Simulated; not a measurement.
# TiSi8Mo3: properties of a relaxed candidate, part 3 of 3

This session takes a relaxed cell of TiSi8Mo3 and sets out to compute bands, density of states and charges, tighten the relaxation and compute its phonons.

DFT PBE, scalar-relativistic, plane waves, PAW.

### Step 4. Variant: xc_grid 4, xc lda, ecutwfc left out

File input.yaml:

```yaml
crystal:
  lattice:
    - [4.5513005391, 0.0, 0.0]
    - [0.0, 4.5513005391, 0.0]
    - [0.0, 0.0, 7.9539233306]
  atoms:
    - { symbol: Ti, position: [0.0, 0.0, 0.5] }
    - { symbol: Si, position: [0.0, 0.5, 0.3337247251] }
    - { symbol: Si, position: [0.0, 0.0, 0.832812646] }
    - { symbol: Si, position: [0.5, 0.5, 0.8359156687] }
    - { symbol: Si, position: [0.5, 0.0, 0.3337247251] }
    - { symbol: Si, position: [0.0, 0.5, 0.6662752749] }
    - { symbol: Si, position: [0.0, 0.0, 0.167187354] }
    - { symbol: Si, position: [0.5, 0.5, 0.1640843313] }
    - { symbol: Si, position: [0.5, 0.0, 0.6662752749] }
    - { symbol: Mo, position: [0.0, 0.5, 0.0] }
    - { symbol: Mo, position: [0.5, 0.5, 0.5] }
    - { symbol: Mo, position: [0.5, 0.0, 0.0] }
basis:
  xc_grid: 4
kpoints:
  mp_grid: { grid: [8, 8, 6] }
hamiltonian:
  xc: lda
scf:
  occupations: { method: fermi_dirac, width: 0.15 }
output:
  forces: true
  eigenvalues: true
  stress: true
```

Command:

```sh
$ dft run input.yaml --threads 1 --pin off --max-ram 2560MiB --backend cpu --events-out ev --progress --plain --runs-dir out
```

The program printed, shortened:

```text
Warning: RAYON_NUM_THREADS=1 ignored (pool sized by the plan → 1); use --threads N
band count auto-derived: 57 (N_el = 86.0; filled up to band 43; 55 by the electrons, moments and atoms)
[...]
Pseudopotentials: kind: paw
Pseudopotential: Ti, paw, valence charge 12, recommended cutoff 420 eV (normal), Ti.paw
Pseudopotential: Si, paw, valence charge 4, recommended cutoff 420 eV (normal), Si.paw
[...]
  atom   5  Si     0.00000000     0.00000000     0.09875376
  atom   6  Si     0.00000000     0.00000000    -0.09875376
  atom   7  Si    -0.00000000     0.00000000    -0.11286476
  atom   8  Si     0.00000000     0.00000000    -0.11862011
[...]
--- Stress (GPa, compression-positive) ---
       -7.643270      -0.000000      -0.000000
       -0.000000      -7.643270      -0.000000
       -0.000000      -0.000000      -8.242213
  P = ⅓ Tr σ = -7.8429 GPa (-78.429 kbar)
--- Band table (eV; the first three rows and the last of 60) ---
[...]
```

Run time: 75 s. Hardware: 1 thread of AMD EPYC (Zen 3), shared host; peak memory 0.73 GiB.

| run | ending | energy change | pressure (GPa) | gap (eV) | force (eV/Å) | cycles | time |
| --- | --- | --- | --- | --- | --- | --- | --- |
| step 3 | converged | - | 0.0 | 0.00 | 0.00 | 33 | 5 min |
| variant | converged | not comparable | -7.8 | 0.00 | 0.12 | 7 | 75 s |

After a change of functional the difference of the totals has no physical meaning; the pressure goes from 0.0 to -7.8 GPa and the largest force goes from 0.00 to 0.12 eV/Å. The numerical grids changed too.

### Step 5. Phonons at the zone centre

File input.yaml:

```yaml
crystal:
  lattice:
    - [4.5513005391, 0.0, 0.0]
    - [0.0, 4.5513005391, 0.0]
    - [0.0, 0.0, 7.9539233306]
  atoms:
    - { symbol: Ti, position: [0.0, 0.0, 0.5] }
    - { symbol: Si, position: [0.0, 0.5, 0.3337247251] }
    - { symbol: Si, position: [0.0, 0.0, 0.832812646] }
    - { symbol: Si, position: [0.5, 0.5, 0.8359156687] }
    - { symbol: Si, position: [0.5, 0.0, 0.3337247251] }
    - { symbol: Si, position: [0.0, 0.5, 0.6662752749] }
    - { symbol: Si, position: [0.0, 0.0, 0.167187354] }
    - { symbol: Si, position: [0.5, 0.5, 0.1640843313] }
    - { symbol: Si, position: [0.5, 0.0, 0.6662752749] }
    - { symbol: Mo, position: [0.0, 0.5, 0.0] }
    - { symbol: Mo, position: [0.5, 0.5, 0.5] }
    - { symbol: Mo, position: [0.5, 0.0, 0.0] }
basis:
  ecutwfc: 420
kpoints:
  mp_grid: { grid: [8, 8, 6] }
hamiltonian:
  xc: pbe
scf:
  occupations: { method: fermi_dirac, width: 0.15 }
output:
  eigenvalues: true
phonons:
  method: dfpt
```

Command:

```sh
$ dft run input.yaml --threads 1 --pin off --max-ram 2560MiB --backend cpu --events-out ev --progress --plain --runs-dir out
```

The program printed, shortened:

```text
Warning: RAYON_NUM_THREADS=1 ignored (pool sized by the plan → 1); use --threads N
band count auto-derived: 57 (N_el = 86.0; filled up to band 43; 55 by the electrons, moments and atoms)
zone centre: on kpoints.mp_grid the ground state, and the responses unless they are solved on pairs of k-points, stand on 100 of the mesh's 384 k-points, reduced under 4 symmetry operations, with k and −k counted as one. Each operation leaves every solved displacement unchanged or reverses it
[...]
  ASR residual per site (eV/Å²): 9.86e-4 2.43e-5 1.37e-5 2.39e-5 2.43e-5 2.43e-5 1.37e-5 2.39e-5 2.43e-5 1.08e-3 8.39e-4 1.08e-3
  Γ frequencies (cm⁻¹): 0.00 0.00 0.00 181.64 181.64 190.92 190.92 215.51 215.51 218.01 226.16 242.00 242.00 250.56 250.56 264.22 274.02 274.02 283.76 283.76 292.12 292.12 292.82 295.09 320.32 325.43 325.43 341.57 346.46 349.95 359.63 366.43 366.43 380.34 380.34 393.64
  non-analytic LO–TO correction: not included (Born effective charges unavailable; polar crystals: no LO–TO splitting at Γ)
```

Run time: 38 min. Hardware: 1 thread of AMD EPYC (Zen 3), shared host; peak memory 1.6 GiB.

Optical levels at the zone centre, without the three acoustic modes (i: imaginary):

| cm⁻¹ | meV | modes |
| --- | --- | --- |
| 182 | 22.5 | 2 |
| 191 | 23.7 | 2 |
| 216 | 26.7 | 2 |
| 218 | 27.0 | 1 |
| 226 | 28.0 | 1 |
| 242 | 30.0 | 2 |
| 251 | 31.1 | 2 |
| 264 | 32.8 | 1 |
| 274 | 34.0 | 2 |
| 284 | 35.2 | 2 |
| 292 | 36.2 | 2 |
| 293 | 36.3 | 1 |
| 295 | 36.6 | 1 |
| 320 | 39.7 | 1 |
| 325 | 40.3 | 2 |
| 342 | 42.3 | 1 |
| 346 | 43.0 | 1 |
| 350 | 43.4 | 1 |
| 360 | 44.6 | 1 |
| 366 | 45.4 | 2 |
| 380 | 47.2 | 2 |
| 394 | 48.8 | 1 |

### Step 6. What came out

This closing draws on all 3 parts.

```
                 quantity                 value
                      gap          none (metal)
states at the Fermi level  3.41 per eV per cell
       optical modes at Γ       182 to 394 cm⁻¹
```

What this shows: There is no gap at this level. Of the projected weight within 0.25 eV of the Fermi level, the largest part is Mo 4d (45 %) and Ti 3d (31 %). No zone-centre mode is imaginary. That tests stability at Γ alone. For a metal these values are sensitive to the k mesh.
